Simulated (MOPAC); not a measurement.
**PM6 run of SnH2ClO2 (SMILES [OH][Sn]([OH])[Cl])**

What is the adiabatic ionisation energy of SnH2ClO2 at PM6? 

The results are computed with MOPAC 23.2.5.

5 further runs of the same task are left out: 5 set aside as unsound or not needed.

## Step 1: The system as given

The species is SnH2ClO2 (6 atoms), meant as a doublet with charge 0. SMILES: `[OH][Sn]([OH])[Cl]`. All atoms were displaced at random from a relaxed shape. The run starts from this shape.

Bond lengths: O1–Sn2 1.990 Å, Sn2–O3 1.934 Å, Sn2–Cl4 2.353 Å, O1–H5 0.954 Å, O3–H6 0.990 Å. Angles: O1–Sn2–O3 102.5°, O1–Sn2–Cl4 107.5°, O3–Sn2–Cl4 107.9°, Sn2–O1–H5 114.5°, Sn2–O3–H6 110.4°.

## Step 2: A structure relaxation at PM6

The input, calc.mop:

```
PM6 CYCLES=300 MULLIK PRECISE GNORM=0.05 DOUBLET UHF DISP THREADS=1 AUX(PRECISION=6)
ClH2O2Sn optimise

O     -0.456323     1.400784    -0.154629
Sn     0.393862    -0.327000    -0.656956
O      1.261128    -0.858765     0.987351
Cl    -1.334184    -1.863593    -1.094293
H     -1.178520     1.664508    -0.719281
H      1.363509    -0.079896     1.590558
```

Run with:

```sh
$ mopac calc.mop
```

calc.out (excerpt; [...] marks lines left out):

```text
MOPAC v23.2.5
PM6 CALCULATION RESULTS
[...]
 *  GNORM      - EXIT WHEN GRADIENT NORM DROPS BELOW 0.050
[...]
           Empirical Formula: H2 O2 Sn Cl  =     6 atoms
      MOLECULAR POINT GROUP   :   C1
[...]
 CYCLE:     1 TIME:   0.008 TIME LEFT:  2.00D  GRAD.:    32.408 HEAT: -99.18168
[...]
 CYCLE:    29 TIME:   0.000 TIME LEFT:  2.00D  GRAD.:     0.050 HEAT: -102.5792
[...]
     SCF FIELD WAS ACHIEVED
[...]
                              SUM =       -102.57915 KCAL/MOL = FINAL HEAT OF FORMATION
          TOTAL ENERGY            =       -939.51757 EV
          ELECTRONIC ENERGY       =      -2120.44292 EV
          CORE-CORE REPULSION     =       1180.92535 EV
          COSMO AREA              =        120.92 SQUARE ANGSTROMS
          COSMO VOLUME            =        109.85 CUBIC ANGSTROMS
          GRADIENT NORM           =          0.04959          =       0.02025 PER ATOM
          IONIZATION POTENTIAL    =          8.737109 EV
          ALPHA SOMO LUMO (EV)    =         -8.737  0.094
          BETA  SOMO LUMO (EV)    =        -11.246 -2.263
          NO. OF ALPHA ELECTRONS  =         13
          NO. OF BETA  ELECTRONS  =         12
          MOLECULAR WEIGHT        =        188.1576         POINT GROUP:  C1
[...]
                             CARTESIAN COORDINATES
   1    O       -0.413094920     1.416301055    -0.275770224
   2   Sn        0.324670066    -0.342401761    -0.574189467
   3    O        1.355305862    -0.792128302     0.988803367
   4   Cl       -1.340999674    -1.892114444    -1.193465697
   5    H       -1.191936309     1.782403566    -0.615433836
   6    H        1.620743938    -0.188817819     1.653598136
           Empirical Formula: H2 O2 Sn Cl  =     6 atoms
      MOLECULAR POINT GROUP   :   C1
[...]
              NET ATOMIC CHARGES AND DIPOLE CONTRIBUTIONS
  ATOM NO.   TYPE          CHARGE      No. of ELECS.   s-Pop       p-Pop       d-Pop
    1          O          -0.833856        6.8339     1.74031     5.09354
    2         Sn           1.416788        2.5832     1.35575     1.22746
    3          O          -0.798020        6.7980     1.75379     5.04423
    4         Cl          -0.472427        7.4724     1.99724     5.47352     0.00166
    5          H           0.345313        0.6547     0.65469
    6          H           0.342203        0.6578     0.65780
 DIPOLE           X         Y         Z       TOTAL
 POINT-CHG.     2.399     1.973    -2.188     3.799
 HYBRID        -0.745     0.457     1.042     1.360
 SUM            1.654     2.430    -1.146     3.155
[...]
                    (S**2)  =    0.759198
[...]
 * JOB ENDED NORMALLY *
[...]
```

Wall time 0.12 s (1 thread of Arm Neoverse V2, shared host).

Steps, from the record of the run:

| step | energy from the first frame kept (eV) | largest force (eV/Å) |
| --- | --- | --- |
| 0 | 0.0000 | 0.9157 |
| 2 | -0.1000 | 0.4032 |
| 4 | -0.1263 | 0.1679 |
| 6 | -0.1331 | 0.1523 |
| 8 | -0.1372 | 0.0786 |
| 10 | -0.1389 | 0.0831 |
| 12 | -0.1405 | 0.0909 |
| 14 | -0.1435 | 0.1057 |
| 16 | -0.1464 | 0.0456 |
| 18 | -0.1470 | 0.0377 |
| 20 | -0.1472 | 0.0143 |
| 22 | -0.1473 | 0.0050 |
| 24 | -0.1473 | 0.0084 |
| 26 | -0.1473 | 0.0041 |
| 28 | -0.1473 | 0.0011 |

After the run. Bond lengths: O1–Sn2 1.930 Å, Sn2–O3 1.925 Å, Sn2–Cl4 2.358 Å, O1–H5 0.925 Å, O3–H6 0.936 Å. Angles: O1–Sn2–O3 107.0°, O1–Sn2–Cl4 111.7°, O3–Sn2–Cl4 116.0°, Sn2–O1–H5 128.7°, Sn2–O3–H6 125.3°.

## Step 3: The singlet cation: a geometry optimisation at PM6

The input, mol.mop:

```
PM6 CYCLES=300 SINGLET DISP GNORM=0.05 CHARGE=1 THREADS=1 AUX(PRECISION=6)
ClH2O2Sn

O     -0.413095 1     1.416301 1    -0.275770 1
Sn     0.324670 1    -0.342402 1    -0.574189 1
O      1.355306 1    -0.792128 1     0.988803 1
Cl    -1.341000 1    -1.892114 1    -1.193466 1
H     -1.191936 1     1.782404 1    -0.615434 1
H      1.620744 1    -0.188818 1     1.653598 1
```

Run with:

```sh
$ mopac mol.mop
```

mol.out (excerpt; [...] marks lines left out):

```text
MOPAC v23.2.5
PM6 CALCULATION RESULTS
[...]
 *  GNORM      - EXIT WHEN GRADIENT NORM DROPS BELOW 0.050
[...]
           Empirical Formula: H2 O2 Sn Cl  =     6 atoms
      MOLECULAR POINT GROUP   :   C1
[...]
 CYCLE:     1 TIME:   0.008 TIME LEFT:  2.00D  GRAD.:    93.424 HEAT:  96.35069
[...]
 CYCLE:    42 TIME:   0.000 TIME LEFT:  2.00D  GRAD.:     0.038 HEAT:  72.85336
[...]
     SCF FIELD WAS ACHIEVED
[...]
                              SUM =         72.85336 KCAL/MOL = FINAL HEAT OF FORMATION
          TOTAL ENERGY            =       -931.91009 EV
          ELECTRONIC ENERGY       =      -2163.64963 EV
          CORE-CORE REPULSION     =       1231.73954 EV
          COSMO AREA              =        115.02 SQUARE ANGSTROMS
          COSMO VOLUME            =        102.38 CUBIC ANGSTROMS
          GRADIENT NORM           =          0.03761          =       0.01536 PER ATOM
          IONIZATION POTENTIAL    =         16.625442 EV
          HOMO LUMO ENERGIES (EV) =        -16.625 -6.921
          NO. OF FILLED LEVELS    =         12
          MOLECULAR WEIGHT        =        188.1576         POINT GROUP:  C2v
[...]
              NET ATOMIC CHARGES AND DIPOLE CONTRIBUTIONS
  ATOM NO.   TYPE          CHARGE      No. of ELECS.   s-Pop       p-Pop       d-Pop
    1          O          -0.848524        6.8485     1.57183     5.27670
    2         Sn           2.088282        1.9117     0.80217     1.10955
    3          O          -0.848592        6.8486     1.57184     5.27676
    4         Cl          -0.243552        7.2436     1.99779     5.24307     0.00269
    5          H           0.426181        0.5738     0.57382
    6          H           0.426205        0.5738     0.57379
 DIPOLE           X         Y         Z       TOTAL
 POINT-CHG.     1.253     1.777     1.089     2.432
 HYBRID         0.332     0.471     0.288     0.644
 SUM            1.586     2.248     1.377     3.076
[...]
 * JOB ENDED NORMALLY *
[...]
```

It took 0.14 s on 1 thread of Arm Neoverse V2, shared host.

Step by step:

| step | energy from the first frame kept (eV) | largest force (eV/Å) |
| --- | --- | --- |
| 0 | 0.0000 | 2.5329 |
| 2 | -0.5168 | 1.3412 |
| 4 | -0.6566 | 0.4937 |
| 6 | -0.7657 | 0.5970 |
| 8 | -0.8474 | 0.7342 |
| 10 | -0.9513 | 0.7491 |
| 12 | -0.9826 | 0.3943 |
| 14 | -0.9914 | 0.1234 |
| 16 | -0.9998 | 0.1418 |
| 18 | -1.0079 | 0.1573 |
| 20 | -1.0113 | 0.1053 |
| 22 | -1.0163 | 0.0725 |
| 24 | -1.0173 | 0.0603 |
| 26 | -1.0184 | 0.0282 |
| 28 | -1.0186 | 0.0152 |
| 30 | -1.0187 | 0.0137 |
| 32 | -1.0188 | 0.0082 |
| 34 | -1.0188 | 0.0093 |
| 36 | -1.0189 | 0.0165 |
| 38 | -1.0189 | 0.0109 |
| 40 | -1.0189 | 0.0033 |
| 41 | -1.0189 | 0.0010 |

After the run. Bond lengths: O1–Sn2 1.714 Å, Sn2–O3 1.714 Å, Sn2–Cl4 2.234 Å, O1–H5 0.905 Å, O3–H6 0.905 Å. Angles: O1–Sn2–O3 117.8°, O1–Sn2–Cl4 121.1°, O3–Sn2–Cl4 121.1°, Sn2–O1–H5 174.9°, Sn2–O3–H6 174.9°.

## Step 4: Results

Level: PM6.

| quantity | value |
| --- | --- |
| run 1, PM6: total energy at the end | -34.52663 Eh |
| run 1, PM6: dipole moment | 3.16 D |
| run 1, PM6: HOMO energy (over α and β) | -8.74 eV |
| run 1, PM6: LUMO energy (over α and β) | -2.26 eV |
| run 1, PM6: heat of formation | -102.6 kcal/mol |
| run 1, PM6: ⟨S²⟩ | 0.759 |
| singlet cation: total energy at the end | -34.24706 Eh |
| singlet cation: HOMO energy | -16.62 eV |
| singlet cation: LUMO energy | -6.92 eV |
| singlet cation: HOMO–LUMO gap | 9.70 eV |
| singlet cation: heat of formation | 72.9 kcal/mol |
| adiabatic ionisation energy (to the singlet cation, no zero-point term) | 7.607 eV |

In words: The adiabatic ionisation energy (to the singlet cation, no zero-point term) is 7.61 eV (175 kcal/mol). The optimisation (run 1, PM6) took 28 steps and changed the energy by -0.147 eV. The optimisation (singlet cation) took 41 steps and changed the energy by -1.019 eV.
